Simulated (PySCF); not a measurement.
# C₆H₁₀F₂: a tour of settings

Aim: see how C₆H₁₀F₂ (`CCCC/C(F)=C/F`) answers to the choice of functional, basis, grid and SCF options, and what happens with inputs that are wrong on purpose.

The runs use PySCF 2.14.0, with density-fitted response routines of our own; the level of theory stands in each step. All values are computed, except where a source is named. Atoms are numbered from 0 throughout.

### Step 1. The starting structure

18 atoms, charge 0, multiplicity 1; geometry from: GFN2-xTB.

Bonds of the start (Å): C0–C1 1.52, C1–C2 1.53, C2–C3 1.53, C3–C4 1.49, C4–F5 1.35, C4–C6 1.32, C6–F7 1.34, C0–H8 1.09, C0–H9 1.09, C0–H10 1.09, C1–H11 1.09, C1–H12 1.09, C2–H13 1.09, C2–H14 1.09, C3–H15 1.09, C3–H16 1.09, C6–H17 1.08.

### Step 2. Spin-spin couplings: PW91/cc-pCVDZ

What the job is given:

```
{"job": {"kind": "j", "xc": "PW91", "basis": "cc-pCVDZ", "scf": {"aux": "def2-universal-jfit", "conv": 1e-15, "max_cycle": 100}}, "charge": 0, "multiplicity": 1}
C     -2.756652     0.589074    -0.446777
C     -1.626412    -0.410290    -0.233502
C     -0.264052     0.233135    -0.474805
C      0.883839    -0.768163    -0.289029
C      2.199736    -0.121768    -0.566935
F      2.390234     0.195288    -1.864204
C      3.122660     0.169081     0.337337
F      4.283331     0.772531     0.040036
H     -2.659808     1.427471     0.239200
H     -2.736576     0.976455    -1.462895
H     -3.721155     0.116754    -0.278229
H     -1.669861    -0.798435     0.786773
H     -1.754918    -1.253330    -0.915590
H     -0.227445     0.631626    -1.490488
H     -0.127336     1.066728     0.217347
H      0.882299    -1.161873     0.726938
H      0.748858    -1.597588    -0.987536
H      3.024497    -0.060378     1.385941
```

With the program's defaults for keys left out, this is: PW91/cc-pCVDZ.

Launch:

```console
> OMP_NUM_THREADS=1 python probes_run.py task.json out
```

The driver reads the jobs from task.json and runs them one after another.

Standard output:

```text
KeyError: 'Element h (Z=1) not found in basis cc-pCVDZ version 0'
```

It took 0.1 s on 1 thread, shared host.

Diagnosis: The basis cc-pCVDZ has no functions for an element of the molecule, so the input was refused before any integral. Cure: choose a basis that covers all elements.

### Step 3. Shielding tensors: HF/pcSseg-1

Settings changed since step 2:

```diff
@@ -1,2 +1,2 @@
-{"job": {"kind": "j", "xc": "PW91", "basis": "cc-pCVDZ", "scf": {"aux": "def2-universal-jfit", "conv": 1e-15, "max_cycle": 100}}, "charge": 0, "multiplicity": 1}
+{"job": {"kind": "nmr", "xc": "HF", "basis": "pcSseg-1", "pop": false, "gauge": [2, 0, 0], "scf": {"max_cycle": 100}}, "charge": 0, "multiplicity": 1}
 C     -2.756652     0.589074    -0.446777
```

With the program's defaults for keys left out, this is: common gauge origin HF/pcSseg-1 NMR shielding, non-relativistic, gas phase.

Standard output:

```text
final grid: 144176 points
cycle   1  E = -431.6710146192  dE =  1.586e+00  |g| = 7.343e-01  |ddm| = 3.510e+00
cycle   2  E = -431.7784300339  dE = -1.074e-01  |g| = 4.097e-01  |ddm| = 6.782e-01
cycle   3  E = -431.8061421516  dE = -2.771e-02  |g| = 8.867e-02  |ddm| = 3.063e-01
cycle   4  E = -431.8081474870  dE = -2.005e-03  |g| = 1.753e-02  |ddm| = 8.749e-02
cycle   5  E = -431.8082472739  dE = -9.979e-05  |g| = 3.838e-03  |ddm| = 2.656e-02
cycle   6  E = -431.8082553592  dE = -8.085e-06  |g| = 1.205e-03  |ddm| = 7.717e-03
cycle   7  E = -431.8082561025  dE = -7.433e-07  |g| = 3.952e-04  |ddm| = 2.264e-03
cycle   8  E = -431.8082561631  dE = -6.060e-08  |g| = 1.127e-04  |ddm| = 5.477e-04
cycle   9  E = -431.8082561678  dE = -4.765e-09  |g| = 2.372e-05  |ddm| = 1.568e-04
cycle  10  E = -431.8082561681  dE = -2.109e-10  |g| = 7.928e-06  |ddm| = 3.501e-05
converged SCF energy = -431.8082561681

GIAO shielding tensors (ppm)
atom      isotropic    diamagn.    paramagn.     s11        s22        s33       span
  0 C      167.579     240.181     -72.602    148.466    151.933    202.337     53.871
  1 C      186.723     367.372    -180.649    170.788    180.526    208.856     38.068
  2 C      196.713     457.311    -260.597    182.311    195.702    212.128     29.817
  3 C      201.417     460.903    -259.486    191.195    200.687    212.368     21.173
  4 C       91.952     521.195    -429.243     -3.560    106.740    172.674    176.234
  5 F      370.018     539.031    -169.012    305.878    349.283    454.894    149.016
  6 C       97.770     466.872    -369.102      8.303    118.190    166.817    158.514
  7 F      401.982     487.896     -85.915    327.117    407.546    471.281    144.164
  8 H       29.427      19.377      10.050     -7.196     23.520     71.955     79.151
  9 H       20.362     -33.741      54.104    -16.703      9.834     67.956     84.659
 10 H      -13.295    -230.380     217.086    -45.198    -40.491     45.806     91.004
 11 H       39.578      65.422     -25.844      7.777     36.796     74.161     66.383
 12 H       29.928       6.107      23.821     -2.737     21.975     70.546     73.282
 13 H       46.592     102.405     -55.813     16.783     45.886     77.107     60.324
 14 H       58.295     168.972    -110.676     31.974     61.810     81.102     49.128
 15 H       53.802     141.049     -87.247     36.127     55.322     69.957     33.830
 16 H       42.615      74.264     -31.649     22.343     37.424     68.080     45.737
 17 H       44.618     109.211     -64.594     27.663     50.955     55.235     27.572
```

Run time: 35 s. Hardware: 1 thread, shared host.

The run ended normally, but its values are not to be used for the molecule: a common gauge origin replaces GIAOs, so the shieldings depend on where the origin lies.

### Step 4. Shielding tensors: PW91/IGLO-II

Settings changed since step 3:

```diff
@@ -1,2 +1,2 @@
-{"job": {"kind": "nmr", "xc": "HF", "basis": "pcSseg-1", "pop": false, "gauge": [2, 0, 0], "scf": {"max_cycle": 100}}, "charge": 0, "multiplicity": 1}
+{"job": {"kind": "nmr", "xc": "PW91", "basis": "IGLO-II", "pop": true, "scf": {"max_cycle": 74}}, "charge": 0, "multiplicity": 2}
 C     -2.756652     0.589074    -0.446777
```

Level: PW91/IGLO-II.

Standard output:

```text
RuntimeError: Electron number 64 and spin 1 are not consistent
Note mol.spin = 2S = Nalpha - Nbeta, not 2S+1
```

Wall time 0.1 s (1 thread, shared host).

Diagnosis: Charge and multiplicity don't fit the number of electrons: an even count needs an odd multiplicity, and the reverse. Cure: mend the charge or the multiplicity.

### Step 5. Spin-spin couplings: B97-2/pcSseg-1

Settings changed since step 4:

```diff
@@ -1,2 +1,2 @@
-{"job": {"kind": "nmr", "xc": "PW91", "basis": "IGLO-II", "pop": true, "scf": {"max_cycle": 74}}, "charge": 0, "multiplicity": 2}
+{"job": {"kind": "j", "xc": "B97-2", "basis": "pcSseg-1"}, "charge": 0, "multiplicity": 1}
 C     -2.756652     0.589074    -0.446777
```

Level: B97-2/pcSseg-1 indirect spin-spin coupling, non-relativistic, gas phase.

Standard output:

```text
coarse grid: 14888 points
cycle   1  E = -433.9959592935  dE =  8.366e-01  |g| = 6.678e-01  |ddm| = 3.629e+00
cycle   2  E = -433.9225469751  dE =  7.341e-02  |g| = 9.632e-01  |ddm| = 1.203e+00
cycle   3  E = -434.0767063283  dE = -1.542e-01  |g| = 1.005e-01  |ddm| = 7.662e-01
cycle   4  E = -434.0784945686  dE = -1.788e-03  |g| = 3.478e-02  |ddm| = 9.269e-02
cycle   5  E = -434.0787646734  dE = -2.701e-04  |g| = 7.592e-03  |ddm| = 3.390e-02
cycle   6  E = -434.0787759082  dE = -1.123e-05  |g| = 3.534e-03  |ddm| = 9.162e-03
cycle   7  E = -434.0787787680  dE = -2.860e-06  |g| = 9.317e-04  |ddm| = 3.448e-03
final grid: 144176 points
cycle   8  E = -434.1268365935  dE = -8.002e-05  |g| = 9.891e-03  |ddm| = 3.672e-02
cycle   9  E = -434.1268177873  dE =  1.881e-05  |g| = 1.473e-02  |ddm| = 1.562e-02
cycle  10  E = -434.1268501467  dE = -3.236e-05  |g| = 8.981e-04  |ddm| = 1.037e-02
cycle  11  E = -434.1268503200  dE = -1.733e-07  |g| = 2.920e-04  |ddm| = 9.439e-04
cycle  12  E = -434.1268503353  dE = -1.529e-08  |g| = 1.542e-04  |ddm| = 3.505e-04
cycle  13  E = -434.1268503411  dE = -5.802e-09  |g| = 1.743e-05  |ddm| = 1.351e-04
cycle  14  E = -434.1268503412  dE = -5.934e-11  |g| = 6.186e-06  |ddm| = 1.839e-05
converged SCF energy = -434.1268503412

Indirect spin-spin couplings (Hz)
  i      j    bonds     total        FC       PSO       DSO        SD
  0 C    1 C    1     43.023    43.068    -0.216     0.171         -
  0 C    2 C    2     -0.108     0.092    -0.214     0.014         -
  0 C    3 C    3      5.718     5.771    -0.004    -0.048         -
  0 C    4 C    4      0.335     0.332     0.029    -0.027         -
  0 C    6 C    5      0.273     0.276     0.023    -0.026         -
  0 C    7 F    6      0.277     0.269     0.149    -0.120    -0.021
  0 C    8 H    1    131.301   129.325     1.352     0.624         -
  0 C    9 H    1    131.623   129.658     1.340     0.625         -
  0 C   10 H    1    130.058   128.094     1.373     0.591         -
  0 C   11 H    2     -2.720    -2.679     0.169    -0.210         -
  0 C   12 H    2     -2.850    -2.806     0.163    -0.207         -
  0 C   13 H    3      2.143     2.147    -0.054     0.051         -
  0 C   14 H    3      1.834     1.844    -0.043     0.033         -
  0 C   15 H    4     -0.270    -0.232     0.158    -0.196         -
  0 C   16 H    4     -0.280    -0.243     0.152    -0.188         -
  1 C    2 C    1     43.654    43.940    -0.502     0.217         -
  1 C    3 C    2      0.756     0.935    -0.215     0.037         -
  1 C    4 C    3      5.235     5.241     0.020    -0.027         -
  1 C    5 F    4     -0.208    -0.191     0.128    -0.134    -0.011
  1 C    6 C    4      0.386     0.382     0.033    -0.029         -
  1 C    7 F    5      0.896     0.803     0.351    -0.164    -0.093
  1 C    8 H    2     -2.760    -2.765     0.190    -0.186         -
  1 C    9 H    2     -2.732    -2.738     0.191    -0.185         -
  1 C   10 H    2     -1.952    -1.928     0.179    -0.203         -
  1 C   11 H    1    135.524   133.561     1.093     0.870         -
  1 C   12 H    1    135.754   133.804     1.079     0.872         -
  1 C   13 H    2     -2.885    -2.869     0.059    -0.075         -
  1 C   14 H    2     -2.725    -2.705     0.067    -0.087         -
  1 C   15 H    3      1.668     1.662    -0.082     0.088         -
  1 C   16 H    3      1.524     1.513    -0.096     0.107         -
  2 C    3 C    1     42.623    42.714    -0.330     0.239         -
  2 C    4 C    2     -4.300    -4.186    -0.192     0.078         -
  2 C    5 F    3     -2.421    -1.603    -0.558     0.058    -0.318
  2 C    6 C    3      3.740     3.679     0.069    -0.009         -
  2 C    7 F    4      4.958     4.772     0.301    -0.172     0.057
  2 C    8 H    3      1.921     1.920    -0.059     0.060         -
  2 C    9 H    3      2.044     2.046    -0.066     0.064         -
  2 C   10 H    3      9.648     9.733     0.317    -0.402         -
  2 C   11 H    2     -2.492    -2.448     0.042    -0.086         -
  2 C   12 H    2     -2.576    -2.552     0.058    -0.083         -
  2 C   13 H    1    137.891   136.040     0.860     0.991         -
  2 C   14 H    1    136.324   134.438     0.909     0.976         -
  2 C   15 H    2     -3.028    -3.045     0.072    -0.055         -
  2 C   16 H    2     -3.155    -3.206     0.079    -0.028         -
  2 C   17 H    4     -1.382    -1.367     0.044    -0.059         -
  3 C    4 C    1     62.240    63.562    -1.634     0.312         -
  3 C    5 F    2     19.516    22.213    -3.518    -0.018     0.840
  3 C    6 C    2      8.734     8.727    -0.004     0.012         -
  3 C    7 F    3     -0.809     1.666    -2.797    -0.311     0.633
  3 C    8 H    4     -0.246    -0.215     0.135    -0.167         -
  3 C    9 H    4     -0.246    -0.212     0.129    -0.163         -
  3 C   10 H    4      1.005     1.034     0.205    -0.233         -
  3 C   11 H    3      1.579     1.559    -0.100     0.120         -
  3 C   12 H    3      1.905     1.890    -0.115     0.130         -
  3 C   13 H    2     -2.743    -2.751     0.012    -0.004         -
  3 C   14 H    2     -2.588    -2.581     0.009    -0.016         -
  3 C   15 H    1    136.769   134.822     0.945     1.002         -
  3 C   16 H    1    143.148   141.250     0.886     1.013         -
  3 C   17 H    3      0.967     0.973    -0.071     0.066         -
  4 C    5 F    1   -218.783  -219.361    -3.639     1.006     3.210
  4 C    6 C    1    116.411   124.036    -7.961     0.337         -
  4 C    7 F    2     10.150    23.336   -25.218    -0.130    12.162
  4 C   11 H    4     -0.159    -0.143     0.086    -0.102         -
  4 C   12 H    4     -0.201    -0.199     0.106    -0.108         -
  4 C   13 H    3      1.929     1.939    -0.230     0.220         -
  4 C   14 H    3      1.570     1.529    -0.224     0.266         -
  4 C   15 H    2      1.360     1.560    -0.329     0.129         -
  4 C   16 H    2     -9.703    -9.632    -0.203     0.131         -
  4 C   17 H    2     18.472    19.504    -0.794    -0.238         -
  5 F    6 C    2     14.483    25.213   -21.310    -0.129    10.708
  5 F    7 F    3      9.977     8.633   -30.622    -0.109    32.075
  5 F   10 H    6     -0.173    -0.091     0.550    -0.624    -0.008
  5 F   11 H    5      1.301     1.416     0.751    -0.853    -0.013
  5 F   13 H    4      1.449     1.381    -0.913     1.184    -0.203
  5 F   14 H    4      0.256     0.089     1.057    -0.385    -0.504
  5 F   15 H    3     26.557    28.734    -0.263    -1.937     0.023
  5 F   16 H    3      5.139     4.606     0.773     0.146    -0.386
  5 F   17 H    3      7.782    14.150    -4.439    -2.298     0.369
  6 C    7 F    1   -224.161  -226.569    -0.062     0.802     1.668
  6 C   10 H    6      0.170     0.190     0.119    -0.140         -
  6 C   13 H    4     -0.276    -0.270     0.162    -0.169         -
  6 C   14 H    4     -0.180    -0.201    -0.127     0.148         -
  6 C   15 H    3      2.198     2.290    -0.316     0.224         -
  6 C   16 H    3      6.569     6.594     0.280    -0.305         -
  6 C   17 H    1    184.223   183.311    -0.228     1.140         -
  7 F   10 H    7      0.244     0.294     0.508    -0.561     0.003
  7 F   11 H    6     -0.157    -0.062     0.520    -0.570    -0.046
  7 F   13 H    5     -0.338    -0.325     0.756    -0.672    -0.097
  7 F   14 H    5      0.452    -0.044     0.333    -0.339     0.502
  7 F   15 H    4     -1.327     0.664    -0.958    -1.041     0.008
  7 F   16 H    4      7.347     7.840     0.926    -1.263    -0.157
  7 F   17 H    2     55.093    50.709     8.121    -1.625    -2.112
  8 H    9 H    2     -9.524    -9.391     2.517    -2.650         -
  8 H   10 H    2     -9.836    -9.669     2.596    -2.764         -
  8 H   11 H    3      2.420     2.539     0.391    -0.510         -
  8 H   12 H    3     10.847    11.280     2.438    -2.870         -
  8 H   13 H    4     -0.213    -0.120     0.291    -0.384         -
  8 H   14 H    4      0.340     0.135    -1.215     1.420         -
  9 H   10 H    2     -9.878    -9.710     2.592    -2.760         -
  9 H   11 H    3     10.816    11.248     2.439    -2.871         -
  9 H   12 H    3      2.345     2.465     0.391    -0.511         -
  9 H   13 H    4      0.350     0.122    -1.292     1.521         -
  9 H   14 H    4     -0.226    -0.119     0.334    -0.440         -
 10 H   11 H    3      2.069     2.191     0.390    -0.512         -
 10 H   12 H    3      2.194     2.314     0.369    -0.488         -
 10 H   13 H    4     -0.252    -0.030     1.208    -1.431         -
 10 H   14 H    4     -0.310    -0.079     1.227    -1.458         -
 10 H   15 H    5     -0.197    -0.093     0.665    -0.769         -
 10 H   16 H    5     -0.211    -0.110     0.648    -0.749         -
 11 H   12 H    2     -9.878    -9.865     2.112    -2.126         -
 11 H   13 H    3      9.805    10.201     2.291    -2.686         -
 11 H   14 H    3      2.395     2.445     0.177    -0.228         -
 11 H   15 H    4      0.371     0.127    -1.289     1.532         -
 11 H   16 H    4     -0.178    -0.120     0.243    -0.301         -
 12 H   13 H    3      2.120     2.163     0.185    -0.228         -
 12 H   14 H    3      9.679    10.081     2.307    -2.709         -
 12 H   15 H    4     -0.188    -0.128     0.237    -0.297         -
 12 H   16 H    4      0.405     0.136    -1.405     1.674         -
 13 H   14 H    2    -10.063   -10.123     1.807    -1.747         -
 13 H   15 H    3      9.985    10.340     2.234    -2.589         -
 13 H   16 H    3      2.175     2.157     0.058    -0.040         -
 14 H   15 H    3      2.176     2.180     0.108    -0.112         -
 14 H   16 H    3      9.152     9.502     2.251    -2.600         -
 15 H   16 H    2    -10.984   -11.010     1.939    -1.913         -
 15 H   17 H    4      0.671     0.379    -1.453     1.745         -
 16 H   17 H    4     -1.572    -1.381     0.992    -1.183         -
```

It took 1.8 min on 1 thread, shared host.

This basis has no tight s functions, so the Fermi-contact terms are rough.

Couplings of 1 Hz or more, nine at most for each number of bonds, with means over like pairs (isotopes 13C, 19F, 1H):

| pair | bonds | J (Hz) | Fermi contact (Hz) | dihedral (°) |
| --- | --- | --- | --- | --- |
| C6–F7 | 1 | -224.2 | -226.6 | – |
| C4–F5 | 1 | -218.8 | -219.4 | – |
| C6–H17 | 1 | 184.2 | 183.3 | – |
| C3–H15 | 1 | 140.0 | 138.0 | – |
| C2–H13 | 1 | 137.1 | 135.2 | – |
| C1–H11 | 1 | 135.6 | 133.7 | – |
| C0–H8 | 1 | 131.0 | 129.0 | – |
| C4–C6 | 1 | 116.4 | 124.0 | – |
| C3–C4 | 1 | 62.2 | 63.6 | – |
| F7–H17 | 2 | 55.1 | 50.7 | – |
| C3–F5 | 2 | 19.5 | 22.2 | – |
| C4–H17 | 2 | 18.5 | 19.5 | – |
| F5–C6 | 2 | 14.5 | 25.2 | – |
| H15–H16 | 2 | -11.0 | -11.0 | – |
| C4–F7 | 2 | 10.2 | 23.3 | – |
| H13–H14 | 2 | -10.1 | -10.1 | – |
| H11–H12 | 2 | -9.9 | -9.9 | – |
| H8–H9 | 2 | -9.7 | -9.6 | – |
| F5–H15 | 3 | 15.8 | 16.7 | – |
| F5–F7 | 3 | 10.0 | 8.6 | 0 |
| H11–H13 | 3 | 9.7 | 10.1 | -179 |
| H13–H15 | 3 | 9.6 | 9.9 | 179 |
| F5–H17 | 3 | 7.8 | 14.2 | -180 |
| C0–C3 | 3 | 5.7 | 5.8 | -179 |
| C1–C4 | 3 | 5.2 | 5.2 | 178 |
| H8–H11 | 3 | 5.1 | 5.3 | – |
| C2–H8 | 3 | 4.5 | 4.6 | – |
| C2–F7 | 4 | 5.0 | 4.8 | – |
| F7–H15 | 4 | 3.0 | 4.3 | – |
| C2–H17 | 4 | -1.4 | -1.4 | – |

The spin-dipole term was solved for some atoms only; pairs without it lack that part.

(Continued in part 2 of 2.)
